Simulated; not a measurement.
# Tl3CuP: one candidate structure, part 2 of 2

Where does Tl3CuP go from the start given, tetragonal perovskite type (P4mm, No. 99)?

DFT PBE, scalar-relativistic, plane waves, PAW. Earlier steps stand in the parts before.

### Step 4. Relaxing cell and atoms

File input.yaml:

```yaml
crystal:
  lattice:
    - [4.9402949596, 0.0, 0.0]
    - [0.0, 4.9402949596, 0.0]
    - [0.0, 0.0, 6.7234596753]
  atoms:
    - { symbol: Tl, position: [0.5, 0.5, 0.982073799] }
    - { symbol: Tl, position: [0.0, 0.5, 0.3588108932] }
    - { symbol: Tl, position: [0.5, 0.0, 0.3588108932] }
    - { symbol: Cu, position: [0.0, 0.0, 0.193645013] }
    - { symbol: P, position: [0.5, 0.5, 0.5666594016] }
basis:
  ecutwfc: 420
kpoints:
  mp_grid: { grid: [8, 8, 6] }
hamiltonian:
  xc: pbe
scf:
  occupations: { method: gaussian, width: 0.1 }
output:
  forces: true
  stress: true
  eigenvalues: true
  write_density: true
  write_potential: true
  elf: true
  volumetric_format: npy
relax:
  adjacent_minimum: "off"
  f_tol: 0.01
  max_steps: 80
  cell: { stress_tol: 0.05 }
```

Run with:

```bash
> dft run input.yaml --threads 1 --pin off --max-ram 2560MiB --backend cpu --events-out ev --progress --plain --runs-dir out
```

What it wrote:

```text
Warning: RAYON_NUM_THREADS=1 ignored (pool sized by the plan → 1); use --threads N
Engine: dft, aarch64-unknown-linux-gnu
Pseudopotentials: kind: paw
Pseudopotential: Tl, paw, valence charge 13, recommended cutoff 420 eV (normal), Tl.paw
Pseudopotential: Cu, paw, valence charge 19, recommended cutoff 420 eV (normal), Cu.paw
Pseudopotential: P, paw, valence charge 5, recommended cutoff 420 eV (normal), P.paw
Functional definition: PBE
  parameter kappa = 0.804
  parameter beta = 0.06672455060314922
  exchange = pbe_x(kappa = kappa, mu = beta*pi^2/3)
  correlation = pbe_c(beta = beta)
Crystal: 5 atoms, lattice volume = 164.096 Å³
Basis set: ecut = 420 eV, 3195 PW (Γ), exchange–correlation on 72×72×90 points (8 copies of the dense FFT grid, shifted against one another)
Bands: 38, of which v1, the nominal top of the filled ones, is band 32 counted from 1 (31 counted from 0)
Symmetry: 8 space group operations
Space group: P4mm (ITA 99), of the structure as read, at distance tolerance 5.5e-5 Å
k-points: 60 of 384 (time reversal used)
Non-local potential: Tl, projectors of the file, l = 0: 2, l = 1: 2, l = 2: 2, l = 3: 1
Non-local potential: Cu, projectors of the file, l = 0: 3, l = 1: 2, l = 2: 3, l = 3: 1
Non-local potential: P, projectors of the file, l = 0: 2, l = 1: 2, l = 2: 2
PAW form: soft (Blöchl's): semilocal exchange-correlation on the pseudo side does not see the compensation charge
PAW one-centre angular grid: Tl, 590 points (default); XC on 64 Gauss nodes
PAW one-centre angular grid: Cu, 590 points (default); XC on 64 Gauss nodes
PAW one-centre angular grid: P, 110 points (default); XC on 64 Gauss nodes
Initial density: superposition of atomic densities (neutral atoms: chi_scale 0, normalization atom), corrected by the library's trained network
Initial wavefunctions: pseudopotential atomic-orbital guess
Functional: x = pbe(κ = 0.804, μ = 0.2195149727645171), c = pbe(β = 0.06672455060314922)
SCF iter   1: F=—  HF=-41711.438220 eV  |F-HF|=—  |Δ(HF+E_count)|=         —  Δρ=2.05e-3  dr2=1.52e-2  ethr=1.77e-3  ⟨swp⟩=7.5  Hψ=9679  notcnv=0
preconditioner: auto → LDOS  [metal: Δε(μ)=0.021 eV  Ē_g=10.480 eV  σ=0.100 eV  W_gap=0.12  n_scr=36 (ndim 8)  ℏωp=21.5 eV  f_vac=0.181  D(μ)=1.50/eV (n_scr^D=6)  β→1.0]
SCF iter   2: F=—  HF=-41711.437177 eV  |F-HF|=—  |Δ(HF+E_count)|=   1.04e-3  Δρ=1.49e-3  dr2=1.07e-2  ethr=2.40e-5  ⟨swp⟩=3.0  Hψ=4578  notcnv=0  defer=10
SCF iter   3: F=—  HF=-41711.435061 eV  |F-HF|=—  |Δ(HF+E_count)|=   2.12e-3  Δρ=6.35e-4  dr2=1.05e-3  ethr=1.70e-5  ⟨swp⟩=2.0  Hψ=3651  notcnv=0  defer=10
SCF iter   4: F=—  HF=-41711.435017 eV  |F-HF|=—  |Δ(HF+E_count)|=   4.45e-5  Δρ=8.09e-4  dr2=6.84e-4  ethr=1.66e-6  ⟨swp⟩=2.1  Hψ=4028  notcnv=0  defer=10
SCF iter   5: F=—  HF=-41711.434885 eV  |F-HF|=—  |Δ(HF+E_count)|=   1.32e-4  Δρ=6.66e-5  dr2=7.61e-6  ethr=1.09e-6  ⟨swp⟩=2.0  Hψ=2603  notcnv=0  defer=10
SCF iter   6: F=—  HF=-41711.434904 eV  |F-HF|=—  |Δ(HF+E_count)|=   1.95e-5  Δρ=5.57e-5  dr2=3.76e-6  ethr=1.21e-8  ⟨swp⟩=2.8  Hψ=3986  notcnv=0  defer=10
SCF iter   7: F=—  HF=-41711.434904 eV  |F-HF|=—  |Δ(HF+E_count)|=   3.19e-7  Δρ=7.74e-6  dr2=1.01e-7  ethr=5.97e-9  ⟨swp⟩=2.0  Hψ=2736  notcnv=0  defer=9
SCF iter   8: F=-41711.434905 eV  HF=-41711.434905 eV  |F-HF|=8.66e-10  |Δ(HF+E_count)|=   1.09e-7  Δρ=3.76e-6  dr2=1.58e-8  ethr=1.59e-10  ⟨swp⟩=14.8  Hψ=17179  notcnv=0
SCF 1 converged in 8 iterations: F = -41711.434905 eV  dr2 = 1.58e-8
relax step   1: F+E_penalty+E_count = -41711.43490450 eV  Δ(F+E_penalty+E_count) = +0.000e0 eV  max|allowed force component| = 5.050e-2 eV/Å  Δτ_max = 0.0000 Å  P = +0.441 GPa  Ω = 164.096 Å³  (8 SCF iters, dr2 threshold 1.00e-7 eV, accepted)
Crystal: 5 atoms, lattice volume = 167.046 Å³
Basis set: ecut = 420 eV, 3243 PW (Γ), exchange–correlation on 72×72×90 points (8 copies of the dense FFT grid, shifted against one another)
Initial density: handed on by an earlier stage of this run
Initial wavefunctions: those handed on with the density
iter 1 solved again at ethr=9.40e-6 eV; its pass at ethr=3.10e-3 eV (dr2=5.92e-3 eV) is discarded
SCF iter   1: F=—  HF=-41711.440508 eV  |F-HF|=—  |Δ(HF+E_count)|=         —  Δρ=2.06e-3  dr2=6.05e-3  ethr=9.40e-6  ⟨swp⟩=2.0  Hψ=11217  notcnv=0
preconditioner: auto → LDOS  [metal: Δε(μ)=0.036 eV  Ē_g=10.426 eV  σ=0.100 eV  W_gap=0.20  n_scr=36 (ndim 8)  ℏωp=21.3 eV  f_vac=0.191  D(μ)=1.53/eV (n_scr^D=6)  β→1.0]
SCF iter   2: F=—  HF=-41711.443857 eV  |F-HF|=—  |Δ(HF+E_count)|=   3.35e-3  Δρ=4.81e-3  dr2=2.45e-2  ethr=9.40e-6  ⟨swp⟩=2.2  Hψ=4415  notcnv=0  recentre
SCF iter   3: F=—  HF=-41711.439438 eV  |F-HF|=—  |Δ(HF+E_count)|=   4.42e-3  Δρ=1.16e-3  dr2=1.64e-3  ethr=9.40e-6  ⟨swp⟩=2.0  Hψ=4242  notcnv=0
SCF iter   4: F=—  HF=-41711.439117 eV  |F-HF|=—  |Δ(HF+E_count)|=   3.20e-4  Δρ=1.22e-4  dr2=1.98e-5  ethr=2.60e-6  ⟨swp⟩=2.0  Hψ=3157  notcnv=0  defer=3
SCF iter   5: F=—  HF=-41711.439126 eV  |F-HF|=—  |Δ(HF+E_count)|=   9.07e-6  Δρ=3.11e-5  dr2=1.92e-6  ethr=3.15e-8  ⟨swp⟩=3.8  Hψ=4862  notcnv=0  defer=3
SCF iter   6: F=—  HF=-41711.439127 eV  |F-HF|=—  |Δ(HF+E_count)|=   4.58e-7  Δρ=2.67e-5  dr2=1.30e-6  ethr=7.94e-10  ⟨swp⟩=13.7  Hψ=18901  notcnv=0
SCF iter   7: F=-41711.439126 eV  HF=-41711.439127 eV  |F-HF|=2.99e-7  |Δ(HF+E_count)|=   5.96e-8  Δρ=1.35e-5  dr2=2.35e-7  ethr=7.94e-10  ⟨swp⟩=7.6  Hψ=15732  notcnv=0
SCF 2 converged in 7 iterations: F = -41711.439126 eV  dr2 = 2.35e-7
relax step   2: F+E_penalty+E_count = -41711.43912635 eV  Δ(F+E_penalty+E_count) = -4.222e-3 eV  max|allowed force component| = 6.900e-3 eV/Å  Δτ_max = 0.0150 Å  P = -0.012 GPa  Ω = 167.046 Å³  energy of the carried Pulay correction = -6.719e-4 eV  (7 SCF iters, dr2 threshold 5.00e-7 eV, accepted)
Initial wavefunctions: pseudopotential atomic-orbital guess (no wavefunctions were taken with the density)
iter 1 solved again at ethr=1.30e-7 eV; its pass at ethr=3.10e-3 eV (dr2=8.20e-5 eV) is discarded
SCF iter   1: F=—  HF=-41711.437249 eV  |F-HF|=—  |Δ(HF+E_count)|=         —  Δρ=1.56e-4  dr2=1.41e-6  ethr=1.30e-7  ⟨swp⟩=4.2  Hψ=16668  notcnv=0
preconditioner: auto → LDOS  [metal: Δε(μ)=0.038 eV  Ē_g=10.417 eV  σ=0.100 eV  W_gap=0.21  n_scr=36 (ndim 8)  ℏωp=21.3 eV  f_vac=0.190  D(μ)=1.54/eV (n_scr^D=6)  β→1.0]
SCF iter   2: F=—  HF=-41711.439795 eV  |F-HF|=—  |Δ(HF+E_count)|=   2.55e-3  Δρ=6.07e-5  dr2=4.75e-6  ethr=2.24e-9  ⟨swp⟩=2.3  Hψ=4266  notcnv=0
SCF iter   3: F=—  HF=-41711.439795 eV  |F-HF|=—  |Δ(HF+E_count)|=   3.68e-7  Δρ=4.88e-5  dr2=2.44e-6  ethr=2.24e-9  ⟨swp⟩=2.1  Hψ=4185  notcnv=0
SCF iter   4: F=—  HF=-41711.439794 eV  |F-HF|=—  |Δ(HF+E_count)|=   8.92e-7  Δρ=1.06e-5  dr2=1.60e-7  ethr=2.24e-9  ⟨swp⟩=2.0  Hψ=2749  notcnv=0
SCF iter   5: F=—  HF=-41711.439794 eV  |F-HF|=—  |Δ(HF+E_count)|=   4.38e-7  Δρ=3.66e-6  dr2=1.61e-8  ethr=2.53e-10  ⟨swp⟩=2.0  Hψ=2798  notcnv=0
SCF iter   6: F=—  HF=-41711.439794 eV  |F-HF|=—  |Δ(HF+E_count)|=   2.67e-8  Δρ=6.69e-7  dr2=6.12e-10  ethr=2.56e-11  ⟨swp⟩=2.0  Hψ=2844  notcnv=0
SCF iter   7: F=-41711.439794 eV  HF=-41711.439794 eV  |F-HF|=7.42e-10  |Δ(HF+E_count)|=  7.13e-10  Δρ=1.37e-7  dr2=2.85e-11  ethr=1.00e-12  ⟨swp⟩=7.4  Hψ=14719  notcnv=0
SCF 3 converged in 7 iterations: F = -41711.439794 eV  dr2 = 2.85e-11
relax step   3: F+E_penalty+E_count = -41711.43979422 eV  Δ(F+E_penalty+E_count) = -6.679e-4 eV  max|allowed force component| = 6.844e-3 eV/Å  Δτ_max = 0.0000 Å  P = -0.013 GPa  Ω = 167.046 Å³  stress off target by 1.33e-2 GPa  SCF on the basis re-selected at this cell (its energy is not comparable with the rows above)  (7 SCF iters)
basis re-selected at this cell: Δ(F+E_penalty+E_count) = -6.679e-4 eV, ΔP = -0.001 GPa vs the last step (what re-selecting the basis moved, of the pressure what is left beyond the Pulay correction that the steps carried, after the strain that the cell walked since its last selection, with what the two solves' SCF thresholds leave and, on support functions, any second-order correction that the steps lacked; it is no measure of the basis error at this ecutwfc). This SCF's stress stands 1.33e-2 GPa from its target on what of the cell is left free (relax.cell.stress_tol is 5.00e-2 GPa) and its largest allowed force component is 6.84e-3 eV/Å (relax.f_tol is 1.00e-2 eV/Å): within both
SCF converged after 7 iterations
Free energy (F): -41711.439794 eV
Harris-Foulkes:  -41711.439794 eV  (|F-HF|=7.42e-10)
Internal energy: -41711.432099 eV  (E = F + TS)
E sigma→0 (E₀):  -41711.435946 eV
Entropy (-TS):   -0.007696 eV (-1.539 meV/atom)
Fermi energy:    6.118829 eV
--- Per-component energies (eV) ---
  E_band       = -686.193067
  E_kinetic    = 1369.286595
  E_local      = -11034.694980  (includes V_loc(G=0)·N_el)
  E_nonlocal   = 1383.588008
  E_hartree    = 4743.333163
  E_xc         = -837.952683
  E_vxc        = -595.696614  (∫ρ·V_xc dr)
  E_paw        = -32734.586316  (= ΣΔE_a)
  E_vpaw       = -1295.343118  (= ΣTr[D̂ρ^β])
  E_aug_tail   = 0.000392  (compensation charges beyond the density's cutoff)
  E_ewald      = -4600.406278
  E_smearing   = -0.007696  (= −TS)
  E_closure    = -0.000000  (closes the sum)
  Σ components = -41711.439794   (vs F -41711.439794, Δ=0.00e0)
--- Forces (eV/Å), atoms counted from 1 ---
  atom   1  Tl    -0.00000000     0.00000000    -0.00471787
  atom   2  Tl     0.00000000     0.00000000    -0.00244480
  atom   3  Tl    -0.00000000    -0.00000000    -0.00244480
  atom   4  Cu    -0.00000000     0.00000000     0.00684433
  atom   5  P      0.00000000    -0.00000000     0.00276337
  max |Σ_I F_I| component: 2.35e-7 eV/Å
--- Stress (GPa, compression-positive) ---
       -0.013270       0.000000      -0.000000
        0.000000      -0.013270      -0.000000
       -0.000000      -0.000000      -0.011616
  P = ⅓ Tr σ = -0.0127 GPa (-0.127 kbar)
--- Band table (eV; the first three rows and the last of 60) ---
  k-point 0: bands = ["-106.0497", "-63.4648", "-63.4648", "-63.4120", "-5.8345", "-5.4629", "-5.3982", "-5.3982", "-5.3754", "-5.3722", "-5.3120", "-5.2277", "-5.1411", "-5.1411", "-5.0241", "-5.0144", "-5.0144", "-4.9458", "-4.7743", "-4.0124", "-0.5529", "0.4009", "1.7220", "3.3383", "3.3383", "3.7356", "3.7389", "4.0256", "4.0256", "4.3594", "5.4841", "6.8216", "7.5650", "7.5650", "9.0648", "9.3169", "9.3169", "9.4972"]
  k-point 1: bands = ["-106.0497", "-63.4648", "-63.4648", "-63.4120", "-5.8075", "-5.4625", "-5.3921", "-5.3921", "-5.3745", "-5.3734", "-5.3125", "-5.2514", "-5.1443", "-5.1443", "-5.0245", "-5.0185", "-5.0185", "-4.9464", "-4.7743", "-3.9890", "-0.9520", "0.9169", "1.7235", "3.3460", "3.3460", "3.7313", "3.7389", "4.0626", "4.0626", "4.3585", "5.3931", "6.7592", "7.3449", "7.3449", "9.2024", "9.3853", "9.4812", "9.4812"]
  k-point 2: bands = ["-106.0497", "-63.4648", "-63.4648", "-63.4120", "-5.7441", "-5.4618", "-5.3799", "-5.3788", "-5.3788", "-5.3726", "-5.3133", "-5.3037", "-5.1521", "-5.1521", "-5.0265", "-5.0265", "-5.0251", "-4.9474", "-4.7743", "-3.9383", "-1.4121", "1.6617", "1.7265", "3.3601", "3.3601", "3.7129", "3.7389", "4.1463", "4.1463", "4.3567", "5.1058", "6.8615", "6.9785", "6.9785", "8.8079", "9.1962", "9.7207", "9.7207"]
  k-point 59: bands = ["-106.0497", "-63.4649", "-63.4649", "-63.4120", "-5.6312", "-5.3903", "-5.3550", "-5.3550", "-5.3466", "-5.3249", "-5.3249", "-5.2434", "-5.2301", "-5.1489", "-5.1489", "-5.0635", "-4.9850", "-4.9220", "-4.9220", "-3.0596", "-0.1565", "-0.1565", "0.0712", "2.7044", "3.6320", "3.7049", "3.8149", "3.8149", "3.8183", "4.3884", "4.3884", "5.3705", "7.6637", "7.7986", "8.8562", "8.8562", "11.1998", "11.1998"]
--- Relaxed structure (2 steps of the walk, 2 accepted, 1 SCFs on fresh bases) ---
  F+E_penalty+E_count = -41711.43979422 eV   max|allowed force component| = 6.844e-3 eV/Å   (the final SCF, on the basis selected at the relaxed cell)
  cell:  # Å, volume = 167.0456 Å³
    - [4.983102274642715, 0.0, -2.780655327889854e-33]
    - [0.0, 4.983102274642715, 0.0]
    - [-3.784313309399902e-33, 0.0, 6.7272155425591915]
  atoms:
    - { symbol: Tl, position: [0.5, 0.5, 0.9801841602321156] }
    - { symbol: Tl, position: [-5.301838748062755e-34, 0.5, 0.35980635445374587] }
    - { symbol: Tl, position: [0.5, 0.0, 0.35980635445374587] }
    - { symbol: Cu, position: [-5.301838748062756e-34, 0.0, 0.1957716117465941] }
    - { symbol: P, position: [0.5, 0.5, 0.5644315191137989] }
```

It took 2.9 min on 1 thread of Arm Neoverse V1, shared host; peak memory 0.55 GiB.

Step by step:

| step | energy from step 1 (eV/cell) | largest force component (eV/Å) | pressure (GPa) | volume (Å³) |
| --- | --- | --- | --- | --- |
| 1 | 0.0000 | 0.0505 | 0.44 | 164.10 |
| 2 | -0.0042 | 0.0069 | -0.01 | 167.05 |
| 3 | -0.0049 | 0.0068 | -0.01 | 167.05 |

Step 1 is the start. Step 3 repeats the geometry before it on a plane-wave basis chosen anew for that cell, so its energy need not be comparable with the rows above.

|  | before | after | change |
| --- | --- | --- | --- |
| a (Å) | 4.940 | 4.983 | +0.9 % |
| b (Å) | 4.940 | 4.983 | +0.9 % |
| c (Å) | 6.723 | 6.727 | +0.1 % |
| volume (Å³/atom) | 32.82 | 33.41 | +1.8 % |
| shortest distance (Å) | 2.708 | 2.725 | +0.6 % |
| space group (0.01 Å) | P4mm | P4mm | same |

Forces and stress were held to the start's 8 operations: a distortion of lower symmetry was not tested.

Density in a lattice plane of the grid's cell (edges 4.98 and 6.73 Å, at 0.500 of the third edge), which holds Tl and P.

Values in e/Å³, 12 rows by 8 columns:
```
0.01 0.03 0.19 1.76 4.65 1.76 0.19 0.03
0.01 0.02 0.08 0.37 0.75 0.37 0.08 0.02
0.01 0.02 0.06 0.21 0.34 0.21 0.06 0.02
0.02 0.03 0.13 0.49 0.71 0.49 0.13 0.03
0.10 0.10 0.24 0.64 0.11 0.64 0.24 0.10
0.81 0.41 0.28 0.65 0.48 0.65 0.28 0.41
5.32 1.89 0.30 0.29 0.40 0.29 0.30 1.89
7.58 2.49 0.27 0.10 0.10 0.10 0.27 2.49
1.90 0.80 0.14 0.06 0.07 0.06 0.14 0.80
0.23 0.15 0.09 0.17 0.28 0.17 0.09 0.15
0.05 0.06 0.15 0.91 2.15 0.91 0.15 0.06
0.02 0.04 0.25 2.67 7.82 2.67 0.25 0.04
```
Columns run along the first of these edges and rows up along the second, over one cell in 8 and 12 even steps from the bottom left corner. Atoms in the plane (fractional): Tl at (0.50, 0.98), Tl at (1.00, 0.36), P at (0.50, 0.56).

ELF in the same plane.

Values, 12 rows by 8 columns:
```
0.02 0.10 0.34 0.38 0.09 0.38 0.34 0.10
0.01 0.04 0.19 0.29 0.32 0.29 0.19 0.04
0.01 0.06 0.25 0.47 0.56 0.47 0.25 0.06
0.06 0.14 0.61 0.84 0.82 0.84 0.61 0.14
0.23 0.22 0.68 0.68 0.00 0.68 0.68 0.22
0.40 0.29 0.50 0.81 0.21 0.81 0.50 0.29
0.05 0.33 0.27 0.65 0.75 0.65 0.27 0.33
0.01 0.28 0.28 0.20 0.29 0.20 0.28 0.28
0.34 0.41 0.23 0.08 0.10 0.08 0.23 0.41
0.34 0.29 0.13 0.30 0.39 0.30 0.13 0.29
0.22 0.14 0.26 0.42 0.34 0.42 0.26 0.14
0.07 0.11 0.34 0.28 0.02 0.28 0.34 0.11
```
Columns run along the first of these edges and rows up along the second, over one cell in 8 and 12 even steps from the bottom left corner. Atoms in the plane (fractional): Tl at (0.50, 0.98), Tl at (1.00, 0.36), P at (0.50, 0.56).

Both are smooth fields of the valence electrons: close to the nuclei they are not physical.

Outside the cores ELF peaks at 0.89 in the shell around P, 0.8 Å from P.

### Step 5. Variant: hubbard.sites [{species: Cu, l: d, u_eff: 6.0}], hubbard.double_counting amf

File input.yaml:

```yaml
crystal:
  lattice:
    - [4.9831022746, 0.0, 0.0]
    - [0.0, 4.9831022746, 0.0]
    - [0.0, 0.0, 6.7272155426]
  atoms:
    - { symbol: Tl, position: [0.5, 0.5, 0.9801841602] }
    - { symbol: Tl, position: [0.0, 0.5, 0.3598063545] }
    - { symbol: Tl, position: [0.5, 0.0, 0.3598063545] }
    - { symbol: Cu, position: [0.0, 0.0, 0.1957716117] }
    - { symbol: P, position: [0.5, 0.5, 0.5644315191] }
basis:
  ecutwfc: 420
kpoints:
  mp_grid: { grid: [8, 8, 6] }
hamiltonian:
  xc: pbe
  hubbard: { sites: [{ species: Cu, l: d, u_eff: 6.0 }], double_counting: amf }
scf:
  occupations: { method: gaussian, width: 0.1 }
output:
  forces: true
  eigenvalues: true
  stress: true
```

Run with:

```bash
> dft run input.yaml --threads 1 --pin off --max-ram 2560MiB --backend cpu --events-out ev --progress --plain --runs-dir out
```

What it wrote (excerpt; [...] marks lines left out):

```text
Warning: RAYON_NUM_THREADS=1 ignored (pool sized by the plan → 1); use --threads N
Tl: projections on atomic orbitals take those of the free atom [Xe 4f14] 5d10 6s2 6p1, of charge +0.00 (hamiltonian.pseudopotentials.projection_atoms); the dataset's partial waves leave at most 3.0e-5 of an orbital's norm unspanned inside its sphere
Cu: projections on atomic orbitals take those of the free atom [Ne] 3s2 3p6 3d10 4s1, of charge +0.00 (hamiltonian.pseudopotentials.projection_atoms); the dataset's partial waves leave at most 2.0e-6 of an orbital's norm unspanned inside its sphere
P: projections on atomic orbitals take those of the free atom [Ne] 3s2 3p3, of charge +0.00 (hamiltonian.pseudopotentials.projection_atoms); the dataset's partial waves leave at most 1.0e-7 of an orbital's norm unspanned inside its sphere
[...]
[... 1 set-up line as earlier in the session ...]
[...]
SCF iter  11: F=-41711.442140 eV  HF=-41711.442140 eV  |F-HF|=1.33e-8  |Δ(HF+E_count)|=   5.50e-8  Δρ=3.57e-6  dr2=1.69e-8  ethr=1.59e-10  ⟨swp⟩=12.7  Hψ=11239  notcnv=0
[...]
SCF converged after 11 iterations
Free energy (F): -41711.442140 eV
[...]
E sigma→0 (E₀):  -41711.438276 eV
Entropy (-TS):   -0.007729 eV (-1.546 meV/atom)
Fermi energy:    6.119981 eV
[...]
DFT+U double counting: amf (around mean field; hamiltonian.hubbard.double_counting)
--- Forces (eV/Å), atoms counted from 1 ---
  atom   1  Tl     0.00000000     0.00000000    -0.00491665
  atom   2  Tl    -0.00000000     0.00000000    -0.00528763
  atom   3  Tl     0.00000000     0.00000000    -0.00528763
  atom   4  Cu     0.00000000     0.00000000     0.01310378
  atom   5  P     -0.00000000    -0.00000000     0.00234888
[...]
--- Stress (GPa, compression-positive) ---
       -0.012455       0.000000       0.000000
        0.000000      -0.012455      -0.000000
        0.000000      -0.000000      -0.018529
  P = ⅓ Tr σ = -0.0145 GPa (-0.145 kbar)
--- Band table (eV; the first three rows and the last of 60) ---
[...]
Occupation matrices written to <dir>
```

Run time: 62 s. Hardware: 1 thread of Arm Neoverse V1, shared host; peak memory 0.71 GiB.

| run | ending | energy change | pressure (GPa) | gap (eV) | force (eV/Å) | cycles | time |
| --- | --- | --- | --- | --- | --- | --- | --- |
| step 4 | converged | 0 | 0.0 | 0.00 | 0.01 | - | 2.9 min |
| variant | converged | -0.5 meV/atom (Hubbard term changed: no physical gain or loss) | 0.0 | 0.00 | 0.01 | 11 | 62 s |

Changing the Hubbard U and double counting of the Hubbard term leaves the energy as it was (-0.5 meV/atom).

### Step 6. Results

This closing draws on all 2 parts. Changes of volume or cell count from the first structure of part 1.

Formation energies count from the elements, computed with the same settings in runs not shown here.

```
                          quantity                                                                      value
                              cell  a = 4.983 Å, b = 4.983 Å, c = 6.727 Å, α = 90.00°, β = 90.00°, γ = 90.00°
                       space group                                                              P4mm (No. 99)
                            volume                                                              33.41 Å³/atom
                   gap on the mesh                                                               none (metal)
formation energy from the elements                                                             +0.373 eV/atom
```

The space group stayed P4mm, and from the first guess the volume went from 20.16 to 33.41 Å³/atom. The formation energy of +0.37 eV/atom is positive, so the elements lie lower than this structure; another structure of the compound can lie lower. Spin-orbit coupling is left out for Tl.
